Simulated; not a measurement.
# Li3Sb (cubic alkali pnictide (D0_3 / full Heusler)): optics runs under varied settings

Aim: run 3 optics inputs for Li3Sb (cubic alkali pnictide (D0_3 / full Heusler)) as typed, and read from each log whether it ends well.

Program: an electronic-structure code. Level of theory: plane waves, PAW; the settings change from run to run, as each input shows. These are calculated values, not measurements.

1 further run of the same task is left out (it didn't finish).

**1. The system as given**

The structure is cubic, space group Fm-3m (No. 225). Conventional cell: a = 6.543 Å, b = 6.543 Å, c = 6.543 Å, α = 90.00°, β = 90.00°, γ = 90.00°. Li (site symmetry -43m) is surrounded by 4 Li at 2.83 Å and 4 Sb at 2.83 Å. Li (site symmetry m-3m) has 8 Li at 2.83 Å as nearest neighbours. Around Sb (site symmetry m-3m) lie 8 Li at 2.83 Å.

As a file:

```cif
data_structure
_symmetry_space_group_name_H-M 'Fm-3m'
_symmetry_Int_Tables_number 225
_cell_length_a 6.5434
_cell_length_b 6.5434
_cell_length_c 6.5434
_cell_angle_alpha 90.000
_cell_angle_beta 90.000
_cell_angle_gamma 90.000
_cell_volume 280.16
loop_
_atom_site_label
_atom_site_type_symbol
_atom_site_symmetry_multiplicity
_atom_site_Wyckoff_symbol
_atom_site_fract_x
_atom_site_fract_y
_atom_site_fract_z
_atom_site_occupancy
Li1 Li 8 c 0.25000 0.75000 0.75000 1
Li2 Li 4 b 0.50000 0.00000 0.00000 1
Sb1 Sb 4 a 0.00000 0.00000 0.00000 1
```

Cell and atoms come from an earlier r2SCAN relaxation. No run includes spin-orbit coupling, which matters for Sb.

**2. Try 1**

input.yaml

```yaml
crystal:
  lattice:
    - [0.0, 3.2716755499, 3.2716755499]
    - [3.2716755499, 0.0, 3.2716755499]
    - [3.2716755499, 3.2716755499, 0.0]
  atoms:
    - { symbol: Li, position: [0.25, 0.25, 0.25] }
    - { symbol: Li, position: [0.75, 0.75, 0.75] }
    - { symbol: Li, position: [0.5, 0.5, 0.5] }
    - { symbol: Sb, position: [0.0, 0.0, 0.0] }
kpoints:
  mp_grid: { grid: [4, 4, 4] }
hamiltonian:
  xc: lda
scf:
  occupations: { method: fixed }
output:
  optics:
    e_range: [12, 0]
    de: 0.05
    sigma: 0.03
    scissors: 0
    scheme: gaussian
```

The run is started by

```bash
$ dft run input.yaml --threads 4 --pin off --max-ram 3686MiB --backend cpu --events-out ev --progress --plain --runs-dir out
```

The log of the run:

```text
Error: invalid value for `output.optics.e_range`: [12, 0] eV must be finite with min < max
```

Wall time 0.14 s (4 threads of Arm Neoverse N1, shared host); peak memory 0.09 GiB.

Diagnosis: The program refused the input. The photon range runs backwards. Fix: put the lower energy first.

**3. Try 2**

input.yaml, as its differences from that of step 2:

```diff
@@ -11,5 +11,5 @@
 kpoints:
-  mp_grid: { grid: [4, 4, 4] }
+  mp_grid: { grid: [6, 6, 6] }
 hamiltonian:
-  xc: lda
+  xc: pbe
 scf:
@@ -18,6 +18,7 @@
   optics:
-    e_range: [12, 0]
+    e_range: [0, 15]
     de: 0.05
-    sigma: 0.03
-    scissors: 0
+    sigma: 0.15
+    scissors: 1.0
     scheme: gaussian
+    kdotp_interpolation: false
```

The run is started by

```bash
$ dft run input.yaml --threads 4 --pin off --max-ram 3686MiB --backend cpu --events-out ev --progress --plain --runs-dir out
```

The log of the run:

```text
Error: YAML parse error: error: line 24 column 26: unknown variant `false`, expected one of auto, on, off
  --> <input>:24:26
   |
22 |     scissors: 1.0
23 |     scheme: gaussian
24 |     kdotp_interpolation: false
   |                          ^ unknown variant `false`, expected one of auto, on, off
25 | checkpoint: { write: ck, compress: false, write_wavefunctions: false, write_every: 100000 …
   |
```

Run time: 0.02 s. Hardware: 4 threads of Arm Neoverse N1, shared host; peak memory 0.05 GiB.

Diagnosis: Refused before any calculation. The key takes auto, on or off, not a YAML boolean. To mend it, type off in place of false.

**4. Try 3**

input.yaml, as its differences from that of step 3:

```diff
@@ -13,3 +13,3 @@
 hamiltonian:
-  xc: pbe
+  xc: pbesol
 scf:
@@ -19,5 +19,5 @@
     e_range: [0, 15]
-    de: 0.05
-    sigma: 0.15
-    scissors: 1.0
+    de: 0.2
+    sigma: 0.05
+    scissors: 1.5
     scheme: gaussian
```

The run is started by

```bash
$ dft run input.yaml --threads 4 --pin off --max-ram 3686MiB --backend cpu --events-out ev --progress --plain --runs-dir out
```

The log of the run:

```text
Error: YAML parse error: error: line 24 column 26: unknown variant `false`, expected one of auto, on, off
  --> <input>:24:26
   |
22 |     scissors: 1.5
23 |     scheme: gaussian
24 |     kdotp_interpolation: false
   |                          ^ unknown variant `false`, expected one of auto, on, off
25 | checkpoint: { write: ck, compress: false, write_wavefunctions: false, write_every: 100000 …
   |
```

It took 0.02 s on 4 threads of Arm Neoverse N1, shared host; peak memory 0.05 GiB.

What is wrong: The program refused the input. The key takes auto, on or off, not a YAML boolean. Cure: type off in place of false.

**5. Summary**

```tsv
try	settings	ended	fault	time
1	LDA, 4×4×4, gaussian width 0.03 eV, scissors 0 eV	refused	the photon range runs backwards	0.14 s
2	PBE, 6×6×6, gaussian width 0.15 eV, scissors 1 eV	refused	the key takes auto, on or off, not a YAML boolean	0.02 s
3	PBEsol, 6×6×6, gaussian width 0.05 eV, scissors 1.5 eV	refused	the key takes auto, on or off, not a YAML boolean	0.02 s
```

3 refused. No run passed without a fault or warning, so no result is quoted.
